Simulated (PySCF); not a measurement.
# InHCl (SMILES [Cl][InH]): UPBE0/STO-6G

What is the vertical doublet–quartet gap of InHCl at UPBE0/STO-6G? Input form: a Python script.

The calculation is run with PySCF 2.14.0.

9 further runs of the same task are left out: 9 set aside as unsound or not needed.

### 1 Starting point

InHCl: 3 atoms, total charge 0, spin state doublet. As SMILES, `[Cl][InH]`. Geometry: relaxed at PBE0-D4/def2-TZVP.

Bond lengths: Cl1–In2 2.365 Å, In2–H3 1.773 Å. Angles: Cl1–In2–H3 115.3°.

### 2 The energy at UPBE0/STO-6G

The input, input.py:

```python
# [Cl][InH]
from pyscf import gto, dft

mol = gto.M(
    atom='''
Cl    -1.649800     0.396800    -0.867400
In     0.409500     0.542400     0.286100
H      1.229400    -1.003900     0.568100
''',
    verbose=3,
    spin=1,
    charge=0,
    basis='sto-6g',
    max_memory=1860,
)

mf = dft.UKS(mol)
mf.xc = 'pbe0'
mf.conv_tol = 1e-10
mf.grids.level = 5
mf.kernel()
if not mf.converged:
    mf = mf.newton().run(mf.mo_coeff, mf.mo_occ)

etot = mf.e_tot
print('E = %.10f Eh' % etot)
```

Run with:

```bash
$ OMP_NUM_THREADS=1 python input.py
```

The log of the run:

```text
WARN: HOMO -0.448347868336041 >= LUMO -0.448347868336097

converged SCF energy = -6173.56350166613  <S^2> = 0.75192087  2S+1 = 2.0019199
E = -6173.5635016661 Eh
```

Wall time 8.1 s (1 thread of Arm Neoverse V1, shared host); peak memory 0.27 GiB.

### 3 The quartet

The input, input.py:

```python
from pyscf import gto, dft

mol = gto.Mole()
mol.atom = 'Cl -1.649800 0.396800 -0.867400; In 0.409500 0.542400 0.286100; H 1.229400 -1.003900 0.568100'
mol.charge = 0
mol.spin = 3
mol.max_memory = 1860
mol.basis = 'sto-6g'
mol.verbose = 3
mol.build()

ks = dft.UKS(mol, xc='pbe0')
ks.conv_tol = 1e-10
ks.grids.level = 5
ks.kernel()
if not ks.converged:
    ks = ks.newton().run(ks.mo_coeff, ks.mo_occ)

etot = ks.e_tot
print('E = %.10f Eh' % etot)
```

Run with:

```bash
$ OMP_NUM_THREADS=1 python input.py
```

The log of the run:

```text
WARN: HOMO -0.357316641579954 >= LUMO -0.619617579750667

WARN: HOMO 0.0319835107705737 >= LUMO -0.0673298956331957

WARN: HOMO -0.0497109322721581 >= LUMO -0.186494295884722

WARN: HOMO -0.0501899575097326 >= LUMO -0.165613133207369

WARN: HOMO -0.0483635032806079 >= LUMO -0.16231950600873

WARN: HOMO -0.0491790803120401 >= LUMO -0.161947190432107

WARN: HOMO -0.0501768676248404 >= LUMO -0.162637310488551

WARN: HOMO -0.0500510455647376 >= LUMO -0.162694123293471

WARN: HOMO -0.0498684986952043 >= LUMO -0.162550064717425

WARN: HOMO -0.0498802001378414 >= LUMO -0.16256714402495

WARN: HOMO -0.0499021839766803 >= LUMO -0.162597857451204

WARN: HOMO -0.0499019433761688 >= LUMO -0.16259371134613

WARN: HOMO -0.0499029377214767 >= LUMO -0.162594864810062

WARN: HOMO -0.0499035257336737 >= LUMO -0.162594519312485

WARN: HOMO -0.0499034276921538 >= LUMO -0.162594536312428

converged SCF energy = -6173.39007259778  <S^2> = 3.7525811  2S+1 = 4.0012903
E = -6173.3900725978 Eh
```

Wall time 11 s (1 thread of Arm Neoverse V1, shared host); peak memory 0.27 GiB.

### 4 Results

At UPBE0/STO-6G:

| quantity | value |
| --- | --- |
| doublet: total energy | -6173.56350 Eh |
| doublet: dipole moment | 3.36 D |
| doublet: HOMO energy (highest over α and β) | -3.12 eV |
| doublet: LUMO energy (lowest over α and β) | 0.33 eV |
| doublet: ⟨S²⟩ | 0.752 |
| quartet: total energy | -6173.39007 Eh |
| quartet: dipole moment | 2.36 D |
| quartet: HOMO energy (highest over α and β) | -1.36 eV |
| quartet: ⟨S²⟩ | 3.753 |
| vertical energy of the quartet above the doublet | 4.719 eV |

**Reading.** At this shape the quartet lies 4.72 eV (109 kcal/mol) above the doublet. In a minimal basis such a difference can be off by several eV, whatever the method. Relativity is left out (doublet) although the molecule holds a heavy atom. Mulliken charges (quartet) run from -0.27 on Cl1 to +0.32 on In2. Relativity is left out (quartet) although the molecule holds a heavy atom.
